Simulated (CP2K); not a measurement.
# C2H2ClOSi (SMILES [C]#C[SiH](O)Cl) at PM6

Aim: the energy change on altering one bond length of C2H2ClOSi at PM6, from 2 runs. 

Program for the calculation: CP2K 2026.2.

2 further runs of the same task are left out: 1 that didn't finish, 1 set aside as unsound or not needed.

**1. The molecule**

C2H2ClOSi: 7 atoms, total charge 0, spin state doublet. SMILES: `[C]#C[SiH](O)Cl`. Geometry: relaxed at GFN2-xTB. This is one conformer, not always the lowest.

Bond lengths: C1–C2 1.199 Å, C2–Si3 1.871 Å, Si3–O4 1.615 Å, Si3–Cl5 2.020 Å, Si3–H6 1.450 Å, O4–H7 0.954 Å. Angles: C1–C2–Si3 177.7°, C2–Si3–O4 111.2°, C2–Si3–Cl5 105.8°, O4–Si3–Cl5 111.5°, C2–Si3–H6 111.2°, O4–Si3–H6 102.9°, Cl5–Si3–H6 114.3°, Si3–O4–H7 125.4°.

**2. A single-point energy at PM6**

Contents of molecule.xyz:

```xyz
7

C      0.568760    -2.133470     1.530620
C      0.338420    -1.085230     0.996240
Si    -0.003230     0.518580     0.096240
O     -1.080260     0.307010    -1.088520
Cl     1.780440     1.135110    -0.624360
H     -0.660460     1.477090     0.962610
H     -0.943670    -0.219080    -1.872840
```

Contents of molecule.inp:

```
&GLOBAL
  PROJECT molecule
  RUN_TYPE ENERGY
  PRINT_LEVEL MEDIUM
&END GLOBAL

&FORCE_EVAL
  METHOD QUICKSTEP
  &DFT
    MULTIPLICITY 2
    UKS T
    &QS
      METHOD PM6
      EPS_DEFAULT 1.0E-10
      &SE
        &COULOMB
          CUTOFF [angstrom] 50
          RC_RANGE [angstrom] 0
        &END COULOMB
        &EXCHANGE
          CUTOFF [angstrom] 50
          RC_RANGE [angstrom] 0
        &END EXCHANGE
      &END SE
    &END QS
    &POISSON
      PERIODIC NONE
      POISSON_SOLVER ANALYTIC
    &END POISSON
    &SCF
      SCF_GUESS ATOMIC
      EPS_SCF 1.0E-06
      MAX_SCF 150
      ADDED_MOS 8
      &DIAGONALIZATION
        ALGORITHM STANDARD
      &END DIAGONALIZATION
      &MIXING
        METHOD DIRECT_P_MIXING
        ALPHA 0.4
      &END MIXING
    &END SCF
    &PRINT
      &MOMENTS
        PERIODIC F
        REFERENCE COM
        MAX_MOMENT 1
      &END MOMENTS
      &MO ON
        ENERGIES T
        OCCUPATION_NUMBERS T
        NDIGITS 6
        &EACH
          QS_SCF 0
        &END EACH
        ADD_LAST NUMERIC
      &END MO
      &HIRSHFELD OFF
      &END HIRSHFELD
    &END PRINT
  &END DFT
  &SUBSYS
    &CELL
      ABC 12.9 13.6 13.4
      PERIODIC NONE
    &END CELL
    &TOPOLOGY
      COORD_FILE_NAME molecule.xyz
      COORD_FILE_FORMAT XYZ
      &CENTER_COORDINATES
      &END CENTER_COORDINATES
    &END TOPOLOGY
  &END SUBSYS
&END FORCE_EVAL
```

Started as:

```
$ OMP_NUM_THREADS=1 cp2k.psmp molecule.inp > molecule.out
```

Standard output, cut to the lines that bear on the results:

```text
CP2K| version string:                                       CP2K version 2026.2
[...]
 GLOBAL| Method name                                                        CP2K
[...]
 GLOBAL| Run type                                                         ENERGY
[...]
                             - Atoms:                                          7
[...]
                             - Spherical basis functions:                     32
[...]
 Number of electrons:                                                         14
[...]
     1 P_Mix/Diag. 0.40E+00    0.0     0.46064798       -27.4473270134 -2.74E+01
[...]
    27 DIIS/Diag.  0.26E-06    0.0     0.00000080       -32.6853845625 -2.29E-12
  *** SCF run converged in    27 steps ***
  Core-core repulsion energy [eV]:                           1466.94848523328460
  Core Hamiltonian energy [eV]:                             -1448.03257381462413
  Two-electron integral energy [eV]:                        -1816.66091449490409
  Electronic energy [eV]:                                   -2356.36303106207606
  Total energy [eV]:                                         -889.41454582879135
  Atomic reference energy [eV]:                               889.24171528099396
  Heat of formation [kcal/mol]:                                -3.98556743006907
[...]
 SE_DIPOLE| Moment [Debye]          0.35942497       0.76666556       1.12635925
 SE_DIPOLE| Derivative [a.u.]       0.00000000       0.00000000       0.00000000
 ENERGY| Total FORCE_EVAL ( QS ) energy [hartree]            -32.685384562479584
[...]
```

It took 0.48 s on 1 thread of Arm Neoverse N1, shared host; peak memory 0.14 GiB.

**3. The distorted shape at the same level**

molecule.xyz: that of step 2 with these lines changed.

```diff
@@ -2,4 +2,4 @@
 
-C      0.568760    -2.133470     1.530620
-C      0.338420    -1.085230     0.996240
+C      0.637099    -2.454273     1.710643
+C      0.406759    -1.406033     1.176263
 Si    -0.003230     0.518580     0.096240
```

Contents of mol.inp:

```
&GLOBAL
   PROJECT mol
   RUN_TYPE ENERGY
   PRINT_LEVEL MEDIUM
&END

&FORCE_EVAL
   METHOD QS
   &DFT
      MULTIPLICITY 2
      UKS T
      &QS
         METHOD PM6
         EPS_DEFAULT 1.0E-10
         &SE
            &COULOMB
               CUTOFF [angstrom] 50
               RC_RANGE [angstrom] 0
            &END
            &EXCHANGE
               CUTOFF [angstrom] 50
               RC_RANGE [angstrom] 0
            &END
         &END
      &END
      ! cluster boundary conditions
      &POISSON
         PERIODIC NONE
         POISSON_SOLVER ANALYTIC
      &END
      &SCF
         SCF_GUESS ATOMIC
         EPS_SCF 1.0E-06
         MAX_SCF 150
         ADDED_MOS 8
         &DIAGONALIZATION
            ALGORITHM STANDARD
         &END
         &MIXING
            METHOD DIRECT_P_MIXING
            ALPHA 0.4
         &END
      &END
      ! extra output
      &PRINT
         &MOMENTS
            PERIODIC F
            REFERENCE COM
            MAX_MOMENT 1
         &END
         &MO ON
            ENERGIES T
            OCCUPATION_NUMBERS T
            NDIGITS 6
            &EACH
               QS_SCF 0
            &END
            ADD_LAST NUMERIC
         &END
         &HIRSHFELD OFF
         &END
      &END
   &END
   &SUBSYS
      &CELL
         ABC 12.9 13.9 13.6
         PERIODIC NONE
      &END
      &TOPOLOGY
         COORD_FILE_NAME molecule.xyz
         COORD_FILE_FORMAT XYZ
         &CENTER_COORDINATES
         &END
      &END
   &END
&END
```

Started as:

```
$ OMP_NUM_THREADS=1 cp2k.psmp -i mol.inp -o mol.out
```

Standard output, cut to the lines that bear on the results:

```text
CP2K| version string:                                       CP2K version 2026.2
[...]
 GLOBAL| Method name                                                        CP2K
[...]
 GLOBAL| Run type                                                         ENERGY
[...]
                             - Atoms:                                          7
[...]
                             - Spherical basis functions:                     32
[...]
 Number of electrons:                                                         14
[...]
     1 P_Mix/Diag. 0.40E+00    0.0     0.47607902       -27.5279359517 -2.75E+01
[...]
    24 DIIS/Diag.  0.18E-06    0.0     0.00000074       -32.6319822489 -2.66E-12
  *** SCF run converged in    24 steps ***
  Core-core repulsion energy [eV]:                           1414.09236596932351
  Core Hamiltonian energy [eV]:                             -1446.72116934187693
  Two-electron integral energy [eV]:                        -1710.66518320444584
  Electronic energy [eV]:                                   -2302.05376094409985
  Total energy [eV]:                                         -887.96139497477611
  Atomic reference energy [eV]:                               889.24171528099396
  Heat of formation [kcal/mol]:                                29.52489000093982
[...]
 SE_DIPOLE| Moment [Debye]          0.69466615      -1.20041290       2.13745912
 SE_DIPOLE| Derivative [a.u.]       0.00000000       0.00000000       0.00000000
 ENERGY| Total FORCE_EVAL ( QS ) energy [hartree]            -32.631982248886295
[...]
```

It took 0.61 s on 1 thread of Arm Neoverse N1, shared host; peak memory 0.14 GiB.

**4. What came out**

At PM6:

| quantity | value |
| --- | --- |
| first shape: total energy | -32.68538 Eh |
| first shape: dipole moment | 1.41 D |
| first shape: HOMO energy (highest over α and β) | -10.98 eV |
| first shape: LUMO energy (lowest over α and β) | -1.41 eV |
| first shape: heat of formation | -4.0 kcal/mol |
| distorted shape: total energy | -32.63198 Eh |
| distorted shape: dipole moment | 2.55 D |
| distorted shape: HOMO energy (highest over α and β) | -10.16 eV |
| distorted shape: LUMO energy (lowest over α and β) | -1.22 eV |
| distorted shape: heat of formation | 29.5 kcal/mol |
| energy change with the C2–Si3 bond stretched from 1.871 to 2.245 Å | 1.453 eV |

What this shows: With the C2–Si3 bond stretched from 1.871 to 2.245 Å the energy rises by 1.45 eV (34 kcal/mol). The first shape isn't relaxed at this level, so the change isn't measured from a minimum.
